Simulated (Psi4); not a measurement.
# Si2H2OF2 (SMILES F[Si]1(F)O[SiH2]1) at OMP2/def2-SVP (density fitting for correlation)

What is the vertical ionisation energy of Si2H2OF2 at OMP2/def2-SVP (density fitting for correlation)? 

Program for the calculation: Psi4 1.11.

1 further run of the same task is left out (set aside as unsound or not needed). Runs told in other sessions of the task aren't counted.

### Step 1. The molecule

Si2H2OF2: 7 atoms, total charge 0, spin state singlet. As SMILES, `F[Si]1(F)O[SiH2]1`. The coordinates come from a PBE0-D4/def2-TZVP relaxation.

Bond lengths: F1–Si2 1.578 Å, Si2–F3 1.578 Å, Si2–O4 1.648 Å, Si2–Si5 2.174 Å, O4–Si5 1.718 Å, Si5–H6 1.482 Å, Si5–H7 1.482 Å. Some angles: F1–Si2–F3 105.1°, F1–Si2–O4 114.7°, F1–Si2–Si5 127.3°, F3–Si2–O4 114.7°, F3–Si2–Si5 127.3°, O4–Si2–Si5 51.2°, Si2–O4–Si5 80.4°, Si2–Si5–O4 48.4°, Si2–Si5–H6 124.7°, Si2–Si5–H7 124.7°.

### Step 2. The energy at OMP2/def2-SVP (density fitting for correlation)

run.py reads:

```python
import numpy as np
from ase.calculators.psi4 import Psi4
from ase import Atoms

atoms = Atoms(['F', 'Si', 'F', 'O', 'Si', 'H', 'H'], positions=[
    [0.424200, -1.612100, 1.693800],
    [0.037900, -1.026000, 0.280100],
    [-0.194200, -2.288000, -0.639100],
    [1.103500, 0.077900, -0.322100],
    [-0.304800, 1.058600, -0.232800],
    [-0.202300, 2.188800, 0.720000],
    [-0.802800, 1.532800, -1.545500],
])
calc = Psi4(atoms=atoms, method='omp2', basis='def2-SVP', memory='2200MB', num_threads=1, charge=0, multiplicity=1, label='psi4-calc')
calc.psi4.set_options({'puream': True, 'e_convergence': 1e-09, 'd_convergence': 1e-08, 'scf_type': 'pk', 'num_frozen_docc': 13})
atoms.calc = calc

print(f'energy: {atoms.get_potential_energy():.6f} eV')
```

The run is started by

```console
$ python run.py
```

psi4-calc.dat:

```text
[...]
  Running in c1 symmetry.
[...]
  Nuclear repulsion =  309.676526440965517
[...]
  Multiplicity = 1
[...]
  Nalpha       = 28
  Nbeta        = 28
[...]
    Number of basis functions: 88
[...]
   @RHF iter   1:  -852.36430031073235   -7.02197e-01   6.34711e-03 ADIIS/DIIS
[...]
   @RHF iter  11:  -852.49667475187732   -1.02318e-11   5.82111e-09 DIIS
[...]
    Orbital Energies [Eh]
    ---------------------
    Doubly Occupied:
       1A    -68.878834     2A    -68.817364     3A    -26.306118
       4A    -26.306114     5A    -20.566796     6A     -6.237150
       7A     -6.185631     8A     -4.349902     9A     -4.349768
      10A     -4.347602    11A     -4.296673    12A     -4.295607
      13A     -4.294735    14A     -1.602947    15A     -1.580062
      16A     -1.335124    17A     -0.802088    18A     -0.745788
      19A     -0.735676    20A     -0.714427    21A     -0.697810
      22A     -0.677121    23A     -0.660470    24A     -0.637601
      25A     -0.575953    26A     -0.570932    27A     -0.487239
      28A     -0.388411
[...]
  @RHF Final Energy:  -852.49667475187732
   => Energetics <=
    Nuclear Repulsion Energy =            309.6765264409655174
    One-Electron Energy =               -1801.4585160334313514
    Two-Electron Energy =                 639.2853148405885122
    Total Energy =                       -852.4966747518773218
[...]
 Multipole Moments:
 ------------------------------------------------------------------------------------
     Multipole            Electronic (a.u.)      Nuclear  (a.u.)        Total (a.u.)
 ------------------------------------------------------------------------------------
 L = 1.  Multiply by 2.5417464519 to convert [e a0] to [Debye]
 Dipole X            :          0.3470434           -1.1641693           -0.8171260
 Dipole Y            :         -6.3387002            7.1914608            0.8527606
 Dipole Z            :          1.7440505           -1.7743852           -0.0303347
 Magnitude           :                                                    1.1814464
[...]
	Warning: cc_lambda option is changed to TRUE
	For this residual convergence, default PCG convergence is:     1.00e-07
[...]
	DF-MP2 Total Energy (a.u.)         :  -853.23072896787141
[...]
	DF-MP2 Total Energy (a.u.)         :  -853.24163935987406
[...]
	DF-OMP2 Total Energy (a.u.)        :  -853.24163935986405
[...]
```

On the terminal:

```text
energy: -23217.887621 eV
```

It took 21 s on 1 thread of Intel Xeon 6975P-C (Granite Rapids), shared host; peak memory 0.31 GiB.

### Step 3. The doublet cation at the same level

job.json reads:

```json
{
 "schema_name": "qcschema_input",
 "schema_version": 1,
 "molecule": {
  "schema_name": "qcschema_molecule",
  "schema_version": 2,
  "symbols": ["F", "Si", "F", "O", "Si", "H", "H"],
  "geometry": [0.80162182, -3.04642749, 3.20081811, 0.07162062, -1.938859, 0.52931229, -0.36698481, -4.32369337, -1.20772397, 2.08531278, 0.14720967, -0.60868078, -0.57598852, 2.00046408, -0.43992824, -0.3822916, 4.13623254, 1.36060281, -1.51707213, 2.8965722, -2.92057173],
  "molecular_charge": 1,
  "molecular_multiplicity": 2,
  "fix_symmetry": "c1",
  "fix_com": true,
  "fix_orientation": true
 },
 "driver": "energy",
 "model": {
  "method": "omp2",
  "basis": "def2-SVP"
 },
 "keywords": {
  "reference": "uhf",
  "puream": true,
  "e_convergence": 1e-09,
  "d_convergence": 1e-08,
  "scf_type": "pk",
  "num_frozen_docc": 13,
  "maxiter": 100
 }
}
```

The run is started by

```console
$ psi4 --qcschema job.json -n 1 --memory 2200MB
```

stdout:

```text
[...]
  Running in c1 symmetry.
[...]
  Nuclear repulsion =  309.676526495094549
[...]
  Multiplicity = 2
[...]
  Nalpha       = 28
  Nbeta        = 27
[...]
    Number of basis functions: 88
[...]
   @UHF iter   1:  -851.99046922775472   -3.28366e-01   6.32785e-03 ADIIS/DIIS
[...]
   @UHF iter  17:  -852.15113338785659   -8.18545e-12   9.46818e-09 DIIS
[...]
   @S^2 Observed:                7.699824779E-01
[...]
    Orbital Energies [Eh]
    ---------------------
    Alpha Occupied:
       1A    -69.148522     2A    -69.082132     3A    -26.520470
       4A    -26.520463     5A    -20.886876     6A     -6.507067
       7A     -6.452249     8A     -4.621692     9A     -4.617888
      10A     -4.617637    11A     -4.565694    12A     -4.560817
      13A     -4.558933    14A     -1.813556    15A     -1.789530
      16A     -1.654998    17A     -1.054546    18A     -1.009537
      19A     -0.953137    20A     -0.945324    21A     -0.912853
      22A     -0.897751    23A     -0.886443    24A     -0.871336
      25A     -0.850330    26A     -0.842934    27A     -0.729594
      28A     -0.711647
    Alpha Virtual:
[...]
  @UHF Final Energy:  -852.15113338785659
   => Energetics <=
    Nuclear Repulsion Energy =            309.6765264950945493
    One-Electron Energy =               -1787.5837581074174523
    Two-Electron Energy =                 625.7560982244663137
    Total Energy =                       -852.1511333878565893
  UHF NO Occupations:
  HONO-2 :   26  A 1.9996158
  HONO-1 :   27  A 1.9911264
  HONO-0 :   28  A 1.0000000
  LUNO+0 :   29  A 0.0088736
  LUNO+1 :   30  A 0.0003842
[...]
 Multipole Moments:
 ------------------------------------------------------------------------------------
     Multipole            Electronic (a.u.)      Nuclear  (a.u.)        Total (a.u.)
 ------------------------------------------------------------------------------------
 L = 1.  Multiply by 2.5417464519 to convert [e a0] to [Debye]
 Dipole X            :        -12.7408192           11.6337210           -1.1070982
 Dipole Y            :         58.4119920          -57.2581345            1.1538575
 Dipole Z            :        -12.8137869           12.7598088           -0.0539781
 Magnitude           :                                                    1.5999898
[...]
	Warning: cc_lambda option is changed to TRUE
	For this residual convergence, default PCG convergence is:     1.00e-07
[...]
	DF-SCS-MP2 Total Energy (a.u.)     :  -852.84663986264161
	DF-SOS-MP2 Total Energy (a.u.)     :  -852.83561256600376
[...]
	DF-SCS-OMP2 Total Energy (a.u.)    :  -852.86113737423170
	DF-SOS-OMP2 Total Energy (a.u.)    :  -852.79345765313110
	DF-SCS(N)-OMP2 Total Energy (a.u.) :  -852.48935244387553
[...]
	DF-OMP2 Total Energy (a.u.)        :  -852.88625445991454
[...]
```

The result, in JSON:

```text
{
 "driver": "energy",
 "model": {
  "method": "omp2",
  "basis": "def2-SVP"
 },
 "success": true,
 "return_result": -852.8862544599145,
 "properties": {
  "calcinfo_nbasis": 88,
  "calcinfo_nmo": 88,
  "calcinfo_nalpha": 28,
  "calcinfo_nbeta": 27,
  "calcinfo_natom": 7,
  "nuclear_repulsion_energy": 309.67652649509455,
  "return_energy": -852.8862544599145,
  "scf_one_electron_energy": -1787.5837581074175,
  "scf_two_electron_energy": 625.7560982244663,
  "scf_dipole_moment": [-1.1070982374023544, 1.153857520490888, -0.053978106465592646],
  "scf_total_energy": -852.1511333878566,
  "scf_iterations": 17,
  "mp2_same_spin_correlation_energy": -0.1910386233324703,
  "mp2_opposite_spin_correlation_energy": -0.5265224447285632,
  "mp2_singles_energy": 0.0,
  "mp2_doubles_energy": -0.7175610680610336,
  "mp2_correlation_energy": -0.7175610680610589,
  "mp2_total_energy": -852.8686944559176
 }
}
```

Wall time 49 s (1 thread of Intel Xeon 6975P-C (Granite Rapids), shared host); peak memory 0.31 GiB.

### Step 4. What came out

At OMP2/def2-SVP (density fitting for correlation), 13 core orbitals frozen:

| quantity | value |
| --- | --- |
| singlet Si2H2OF2: total energy | -853.24164 Eh |
| singlet Si2H2OF2: HOMO energy (Hartree–Fock orbitals) | -10.57 eV |
| singlet Si2H2OF2: LUMO energy (Hartree–Fock orbitals) | 2.12 eV |
| singlet Si2H2OF2: HOMO–LUMO gap (Hartree–Fock orbitals) | 12.69 eV |
| singlet Si2H2OF2: correlation energy (13 core orbitals frozen) | -745.0 mEh |
| doublet cation: total energy | -852.88625 Eh |
| doublet cation: HOMO energy (Hartree–Fock orbitals) (highest over α and β) | -19.36 eV |
| doublet cation: LUMO energy (Hartree–Fock orbitals) (lowest over α and β) | -8.24 eV |
| doublet cation: correlation energy (13 core orbitals frozen) | -735.1 mEh |
| doublet cation: ⟨S²⟩ of the reference determinant | 0.770 |
| vertical ionisation energy (to the doublet cation) | 9.671 eV |

In words: The vertical ionisation energy comes to 9.67 eV (223 kcal/mol).
